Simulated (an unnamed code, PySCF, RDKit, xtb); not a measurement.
# C5H7NS2: which of the isomers drawn lies lowest?, part 3 of 3

Which of a sample of isomers of C5H7NS2 is the most stable in the gas at 298.15 K, and what are its properties? The sample is small against all isomers, and the most stable one of this formula need not be in it.

xtb, the unnamed code and PySCF; isolated molecules. The steps go on from the part before.

### Step 15. NMR shieldings (GIAO PBE0/pcSseg-1)

An in-house driver calls PySCF's response routines at GIAO PBE0/pcSseg-1; it has no typed input.

The log of the run:

```text
coarse grid: 14080 points
cycle   1  E = -1045.1436992301  dE =  1.194e+00  |g| = 3.864e-01  |ddm| = 3.892e+00
cycle   2  E = -1045.0906101396  dE =  5.309e-02  |g| = 6.148e-01  |ddm| = 1.005e+00
cycle   3  E = -1045.1805391984  dE = -8.993e-02  |g| = 1.252e-01  |ddm| = 7.155e-01
cycle   4  E = -1045.1840125890  dE = -3.473e-03  |g| = 4.313e-02  |ddm| = 1.587e-01
cycle   5  E = -1045.1844481087  dE = -4.355e-04  |g| = 1.139e-02  |ddm| = 5.290e-02
cycle   6  E = -1045.1844726521  dE = -2.454e-05  |g| = 6.272e-03  |ddm| = 1.633e-02
cycle   7  E = -1045.1844828001  dE = -1.015e-05  |g| = 1.369e-03  |ddm| = 7.155e-03
cycle   8  E = -1045.1844832462  dE = -4.461e-07  |g| = 4.312e-04  |ddm| = 2.124e-03
final grid: 128128 points
cycle   9  E = -1045.2362561896  dE = -2.192e-05  |g| = 1.034e-02  |ddm| = 3.254e-02
cycle  10  E = -1045.2362086733  dE =  4.752e-05  |g| = 1.661e-02  |ddm| = 2.958e-02
cycle  11  E = -1045.2362818641  dE = -7.319e-05  |g| = 2.762e-03  |ddm| = 2.150e-02
cycle  12  E = -1045.2362837169  dE = -1.853e-06  |g| = 4.238e-04  |ddm| = 2.857e-03
cycle  13  E = -1045.2362837543  dE = -3.740e-08  |g| = 1.578e-04  |ddm| = 6.685e-04
cycle  14  E = -1045.2362837598  dE = -5.484e-09  |g| = 5.766e-05  |ddm| = 2.115e-04
cycle  15  E = -1045.2362837606  dE = -7.753e-10  |g| = 2.670e-05  |ddm| = 8.304e-05
converged SCF energy = -1045.2362837606

GIAO shielding tensors (ppm)
atom      isotropic    diamagn.    paramagn.     s11        s22        s33       span
  0 C      167.414     244.472     -77.058    156.805    160.909    184.528     27.722
  1 C      158.171     244.185     -86.014    142.369    162.830    169.314     26.945
  2 C       13.017     256.799    -243.782    -71.522     10.624     99.949    171.472
  3 C       21.473     259.568    -238.095    -65.742     21.633    108.528    174.270
  4 C       57.214     265.167    -207.953    -13.306     82.355    102.592    115.898
  5 N     -107.815     330.673    -438.488   -404.070   -124.236    204.861    608.931
  6 S      173.456    1057.269    -883.813    -52.527    246.491    326.403    378.930
  7 S      608.395    1055.369    -446.974    448.897    553.211    823.078    374.180
  8 H       29.549      27.950       1.599     24.354     28.797     35.496     11.142
  9 H       30.302      28.199       2.103     25.781     29.687     35.438      9.657
 10 H       29.959      26.453       3.505     25.689     26.672     37.516     11.827
 11 H       27.965      30.619      -2.654     22.380     28.867     32.649     10.269
 12 H       28.564      29.884      -1.320     24.737     26.440     34.516      9.780
 13 H       22.801      29.354      -6.553     19.777     21.675     26.952      7.175
 14 H       28.025      28.930      -0.906     20.204     25.291     38.580     18.375
```

Isotropic shieldings, averaged over atoms that the bond graph makes equivalent (absolute, not shifts):

| atoms | shielding (ppm) |
| --- | --- |
| C1 | 167.4 |
| C2 | 158.2 |
| C3 | 13.0 |
| C4 | 21.5 |
| C5 | 57.2 |
| N6 | -107.8 |
| S7 | 173.5 |
| S8 | 608.4 |
| H9, H10, H11 | 29.94 |
| H12, H13 | 28.26 |
| H14 | 22.80 |
| H15 | 28.02 |

### Step 16. The cation at the same geometry (PBE0/def2-SVPD)

Input file input.yaml:

```yaml
crystal:
  periodic: [false, false, false]
  atoms:
    - symbol: C
      position_ang: [1.765220, -0.487891, 2.183218]
    - symbol: C
      position_ang: [0.953256, -0.819750, 0.925347]
    - symbol: C
      position_ang: [0.011531, 0.285395, 0.549096]
    - symbol: C
      position_ang: [-1.753507, 1.571466, 0.933023]
    - symbol: C
      position_ang: [0.103598, 1.094930, -0.568157]
    - symbol: N
      position_ang: [-1.045577, 0.577312, 1.380767]
    - symbol: S
      position_ang: [-1.192740, 2.271344, -0.554307]
    - symbol: S
      position_ang: [1.366433, 1.104395, -1.802123]
    - symbol: H
      position_ang: [1.093288, -0.256370, 3.023683]
    - symbol: H
      position_ang: [2.411357, 0.388116, 2.013944]
    - symbol: H
      position_ang: [2.405763, -1.335110, 2.473657]
    - symbol: H
      position_ang: [1.622088, -1.025157, 0.077014]
    - symbol: H
      position_ang: [0.354256, -1.728538, 1.105096]
    - symbol: H
      position_ang: [-2.646526, 1.958079, 1.430798]
    - symbol: H
      position_ang: [0.682004, 0.443136, -2.769977]
basis:
  gaussian:
    orbitals: def2-SVPD
total_charge: 1
magnetization:
  spin_polarized: true
  initial_magnetization: 1
hamiltonian:
  xc: {name: PBE0}
```

The run is started by

```bash
$ dft run input.yaml --threads 4 --pin off --max-ram 7830MiB --events-out events.jsonl --progress --plain --runs-dir runs
```

The log of the run, shortened:

```text
Warning: RAYON_NUM_THREADS=4 ignored (pool sized by the plan → 4); use --threads N
[... 2 set-up lines as earlier in the session ...]
[...]
2018 factors; their error is unknown
[...]
mean field -28424.29074742 eV, -1044.5734182915 hartree, gradient 2.2e-5 eV, S^2 0.760829; 4 other end points of the search recorded, 0 dependent functions left out
reference -28424.29080345 eV, -1044.5734203505 hartree; 38, 37 occupied and 192, 193 virtual orbitals, 2018 factors
Total energy: -28424.29080345 eV, -1044.5734203505 hartree
```

It took 20 s on 4 threads of Arm Neoverse V1, shared host; peak memory 1.1 GiB.

Difference from the parent: 8.90 eV.

### Step 17. The anion at the same geometry (PBE0/def2-SVPD)

Input file input.yaml:

```yaml
crystal:
  periodic: [false, false, false]
  atoms:
    - {symbol: C, position_ang: [1.765220, -0.487891, 2.183218]}
    - {symbol: C, position_ang: [0.953256, -0.819750, 0.925347]}
    - {symbol: C, position_ang: [0.011531, 0.285395, 0.549096]}
    - {symbol: C, position_ang: [-1.753507, 1.571466, 0.933023]}
    - {symbol: C, position_ang: [0.103598, 1.094930, -0.568157]}
    - {symbol: N, position_ang: [-1.045577, 0.577312, 1.380767]}
    - {symbol: S, position_ang: [-1.192740, 2.271344, -0.554307]}
    - {symbol: S, position_ang: [1.366433, 1.104395, -1.802123]}
    - {symbol: H, position_ang: [1.093288, -0.256370, 3.023683]}
    - {symbol: H, position_ang: [2.411357, 0.388116, 2.013944]}
    - {symbol: H, position_ang: [2.405763, -1.335110, 2.473657]}
    - {symbol: H, position_ang: [1.622088, -1.025157, 0.077014]}
    - {symbol: H, position_ang: [0.354256, -1.728538, 1.105096]}
    - {symbol: H, position_ang: [-2.646526, 1.958079, 1.430798]}
    - {symbol: H, position_ang: [0.682004, 0.443136, -2.769977]}
basis:
  gaussian:
    orbitals: def2-SVPD
total_charge: -1
magnetization:
  spin_polarized: true
  initial_magnetization: 1
hamiltonian:
  xc: pbe0
scf:
  lower_state_search: off
```

The run is started by

```bash
$ dft run input.yaml --threads 4 --pin off --max-ram 7830MiB --events-out events.jsonl --progress --plain --runs-dir runs
```

The log of the run, shortened:

```text
Warning: RAYON_NUM_THREADS=4 ignored (pool sized by the plan → 4); use --threads N
[... 2 set-up lines as earlier in the session ...]
[...]
2018 factors; their error is unknown
[...]
mean field -28432.78035672 eV, -1044.8854056788 hartree, gradient 5.6e-6 eV, S^2 0.761301; 0 other end points of the search recorded, 0 dependent functions left out
reference -28432.78040426 eV, -1044.8854074258 hartree; 39, 38 occupied and 191, 192 virtual orbitals, 2018 factors
Total energy: -28432.78040426 eV, -1044.8854074258 hartree
Checks for a lower state left out: stability, starts, cluster_reference, orbital_swaps, neighbouring_geometries, increment
```

Run time: 8.7 s. Hardware: 4 threads of Arm Neoverse V1, shared host; peak memory 1 GiB.

Parent less the species with the added electron: -0.41 eV. The extra electron isn't bound at this geometry, so the number measures the basis, not the molecule.

### Step 18. The triplet at the same geometry (PBE0/def2-SVPD)

Input file input.yaml:

```yaml
crystal:
  periodic: [false, false, false]
  atoms:
    - symbol: C
      position_ang: [1.765220, -0.487891, 2.183218]
    - symbol: C
      position_ang: [0.953256, -0.819750, 0.925347]
    - symbol: C
      position_ang: [0.011531, 0.285395, 0.549096]
    - symbol: C
      position_ang: [-1.753507, 1.571466, 0.933023]
    - symbol: C
      position_ang: [0.103598, 1.094930, -0.568157]
    - symbol: "N"
      position_ang: [-1.045577, 0.577312, 1.380767]
    - symbol: S
      position_ang: [-1.192740, 2.271344, -0.554307]
    - symbol: S
      position_ang: [1.366433, 1.104395, -1.802123]
    - symbol: H
      position_ang: [1.093288, -0.256370, 3.023683]
    - symbol: H
      position_ang: [2.411357, 0.388116, 2.013944]
    - symbol: H
      position_ang: [2.405763, -1.335110, 2.473657]
    - symbol: H
      position_ang: [1.622088, -1.025157, 0.077014]
    - symbol: H
      position_ang: [0.354256, -1.728538, 1.105096]
    - symbol: H
      position_ang: [-2.646526, 1.958079, 1.430798]
    - symbol: H
      position_ang: [0.682004, 0.443136, -2.769977]
basis:
  gaussian:
    orbitals: def2-SVPD
magnetization:
  spin_polarized: true
  initial_magnetization: 2
hamiltonian:
  xc: pbe0
```

The run is started by

```bash
$ dft run input.yaml --threads 4 --pin off --max-ram 7830MiB --events-out events.jsonl --progress --plain --runs-dir runs
```

The log of the run, shortened:

```text
Warning: RAYON_NUM_THREADS=4 ignored (pool sized by the plan → 4); use --threads N
[... 2 set-up lines as earlier in the session ...]
[...]
2018 factors; their error is unknown
[...]
mean field -28429.66168332 eV, -1044.7707965453 hartree, gradient 2.8e-5 eV, S^2 2.030204; 2 other end points of the search recorded, 0 dependent functions left out
reference -28429.66173482 eV, -1044.7707984378 hartree; 39, 37 occupied and 191, 193 virtual orbitals, 2018 factors
Total energy: -28429.66173482 eV, -1044.7707984378 hartree
```

Run time: 14 s. Hardware: 4 threads of Arm Neoverse V1, shared host; peak memory 1.2 GiB.

It lies 3.52 eV above the singlet.

### Step 19. Summary of results

The summary covers parts 1 to 3.

| quantity | value |
| --- | --- |
| lowest structure found | CCc1ncsc1S, singlet |
| next finalist | SCCc1cncs1, singlet, 2.3 kcal/mol higher in G |
| share at equilibrium, among the finalists | 98.0 % |
| funnel | 35 starts, 34 minima at GFN2-xTB, 13 screening runs, 6 relaxed, 5 ranked |
| dipole moment (PBE0/def2-SVPD) | 0.85 D |
| HOMO energy (PBE0/def2-SVPD) | -7.15 eV |
| LUMO energy (PBE0/def2-SVPD) | -1.25 eV |
| HOMO–LUMO gap (PBE0/def2-SVPD) | 5.90 eV |
| lowest excitation (TD-PBE0/def2-SVPD) | 4.75 eV (f = 0.010) |
| strongest of the states computed, same level | 5.27 eV (f = 0.115) |
| lowest triplet excitation, same level, Tamm-Dancoff | 3.54 eV |
| vertical ionisation energy | 8.90 eV |
| vertical electron affinity | -0.41 eV (unbound: the value depends on the basis) |
| vertical triplet less singlet | +3.52 eV |

**Reading.** The lowest structure found is `CCc1ncsc1S`. The margin, 2.3 kcal/mol, is modest. GFN2-xTB, r2SCAN-D4/def2-SVP, B3LYP-D3(BJ)/def2-SVP, HF/def2-SVP and MP2/def2-SVP already put its bonding pattern lowest among the structures in one piece; HF/STO-3G favours the singlet CC1(C#N)SCCS1 (c798a, not a finalist). 3 minima inside the window were never screened. The search is not exhaustive (a finite list of starts, one conformer a finalist), so a lower isomer can't be ruled out. Only 14 drawn patterns were tried, so whole families of isomers are missing, and the result ranks this sample alone.
